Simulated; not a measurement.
# CH8GeSi2: vertical energies of changing the electron count

What does it cost to change the electron count of CH8GeSi2? The task is vertical energies of changing the electron count, for CH8GeSi2. SMILES: [SiH3][CH]1[SiH2][GeH2]1.

All numbers are computed with an electronic-structure code, driven from Python. Level of theory: PBE/def2-SVPD.

## (1) The system

Bond lengths: Si1–C2 1.808 Å, C2–Si3 1.795 Å, C2–Ge4 1.994 Å, Si3–Ge4 2.371 Å, Si1–H5 1.525 Å, Si1–H6 1.483 Å, Si1–H7 1.479 Å, C2–H8 1.069 Å, Si3–H9 1.483 Å, Si3–H10 1.498 Å, Ge4–H11 1.533 Å, Ge4–H12 1.525 Å. Angles (14 of 24 angles, heavy atoms first): Si1–C2–Si3 111.7°, Si1–C2–Ge4 111.7°, Si3–C2–Ge4 77.3°, C2–Si3–Ge4 55.1°, C2–Ge4–Si3 47.6°, Si1–C2–H8 119.9°, Si3–C2–H8 114.4°, Ge4–C2–H8 114.1°, C2–Si1–H5 109.8°, C2–Si1–H6 114.0°, C2–Si1–H7 111.2°, C2–Si3–H9 117.9°, C2–Si3–H10 118.1°, Ge4–Si3–H9 113.1°.

Input file ch8gesi2.xyz:

```xyz
12

Si   -1.26530    1.07430    0.06660
C    -0.48420   -0.55370   -0.02130
Si    0.88170   -0.69910    1.13360
Ge    1.10800   -0.54490   -1.22140
H    -2.13050    1.29950   -1.16930
H    -0.30340    2.20170    0.12580
H    -2.14660    1.18190    1.24970
H    -1.08850   -1.43170   -0.10440
H     1.20510   -2.04640    1.66120
H     1.37120    0.54540    1.80920
H     1.36780   -1.92500   -1.83510
H     1.56180    0.84280   -1.66060
```

## (2) Script

ip_ch8gesi2.py

```python
'''Vertical ionisation energy and electron affinity of CH8GeSi2.'''

import dft

BASIS = 'def2-SVPD'
FUNCTIONAL = 'pbe'


def energy(molecule, charge=0, unpaired=0):
    calc = molecule.calculation().basis(gaussian=BASIS).functional(FUNCTIONAL)
    if charge:
        calc = calc.charge(charge)
    if unpaired:
        calc = calc.spin('collinear', total=unpaired)
    return calc.run(threads=1).report['free_energy_ev']


def main() -> None:
    system = dft.Crystal.molecule_from_extxyz('ch8gesi2.xyz')

    # delta-SCF style differences, no relaxation
    parent = energy(system, 0, 0)
    cation = energy(system, 1, 1)
    print(f'E(N)   = {parent:.5f} eV')
    print(f'E(N-1) = {cation:.5f} eV  (1 unpaired)')
    print(f'vertical ionisation energy {cation - parent:.3f} eV')
    anion = energy(system, -1, 1)
    print(f'E(N+1) = {anion:.5f} eV  (1 unpaired)')
    print(f'vertical electron affinity {parent - anion:.3f} eV' + ('' if anion < parent else ' (unbound in this basis)'))
    print(f'fundamental gap IP - EA = {cation + anion - 2 * parent:.3f} eV')


if __name__ == '__main__':
    main()
```

## (3) What the engine is handed

The engine receives this input (first run):

```yaml
crystal:
  periodic: [false, false, false]
  atoms:
    - { symbol: Si, position_ang: [-1.2653, 1.0743, 0.0666] }
    - { symbol: C, position_ang: [-0.4842, -0.5537, -0.0213] }
    - { symbol: Si, position_ang: [0.8817, -0.6991, 1.1336] }
    - { symbol: Ge, position_ang: [1.108, -0.5449, -1.2214] }
    - { symbol: H, position_ang: [-2.1305, 1.2995, -1.1693] }
    - { symbol: H, position_ang: [-0.3034, 2.2017, 0.1258] }
    - { symbol: H, position_ang: [-2.1466, 1.1819, 1.2497] }
    - { symbol: H, position_ang: [-1.0885, -1.4317, -0.1044] }
    - { symbol: H, position_ang: [1.2051, -2.0464, 1.6612] }
    - { symbol: H, position_ang: [1.3712, 0.5454, 1.8092] }
    - { symbol: H, position_ang: [1.3678, -1.925, -1.8351] }
    - { symbol: H, position_ang: [1.5618, 0.8428, -1.6606] }
basis:
  gaussian:
    orbitals: def2-SVPD
hamiltonian:
  xc: pbe
```

## (4) The run

Started as:

```bash
python ip_ch8gesi2.py
```

The log of the run:

```text
E(N)   = -73407.79514 eV
E(N-1) = -73400.02066 eV  (1 unpaired)
vertical ionisation energy 7.774 eV
E(N+1) = -73407.04067 eV  (1 unpaired)
vertical electron affinity -0.754 eV (unbound in this basis)
fundamental gap IP - EA = 8.529 eV
```

Wall time 56 s (1 thread of AMD EPYC 7R43 (Zen 3), shared host); peak memory 0.44 GiB.

## (5) What changed from run to run

The engine's inputs for the other runs:

Run 2, against run 1:

```diff
@@ -20,0 +21,4 @@
+magnetization:
+  spin_polarized: true
+  initial_magnetization: 1.0
+total_charge: 1.0
```

Run 3, against run 1:

```diff
@@ -20,0 +21,4 @@
+magnetization:
+  spin_polarized: true
+  initial_magnetization: 1.0
+total_charge: -1.0
```

## (6) The runs side by side

From the records of these 3 runs:

```tsv
run	system	unpaired or total moment	energy (eV)	<S²>	SCF cycles	CPU time (s)
1	CH8GeSi2	not set	-73407.7951	0.00	18	6.3
2	CH8GeSi2, charge +1	1	-73400.0207	0.75	23	13
3	CH8GeSi2, charge -1	1	-73407.0407	0.75	65	36
```

Totals carry meaning only in balanced differences at one level of theory.

## (7) Results

| quantity | value |
| --- | --- |
| vertical ionisation energy | 7.774 eV |
| vertical electron affinity | -0.754 eV |
| runs compared | 3 |

What this shows: The ionisation energy is a difference of two total energies at the neutral geometry. The added electron isn't bound in this basis, so the negative affinity reflects the basis as much as the molecule. At this unrelaxed geometry removing an electron costs 7.77 eV and an added one is unbound in this basis (by 0.75 eV). Notes:
- The geometry is a force-field or estimated start, not a minimum of this method, and the basis set is short of its limit. All parts are taken at fixed geometry, without zero-point energy. At an unrelaxed start these energies can be a whole eV from those at the minimum, and a small affinity can change sign.
- A negative electron affinity means that the anion is unbound here; its size hangs on the basis and tends to about zero as the basis grows, and so does its part in any gap built on it.
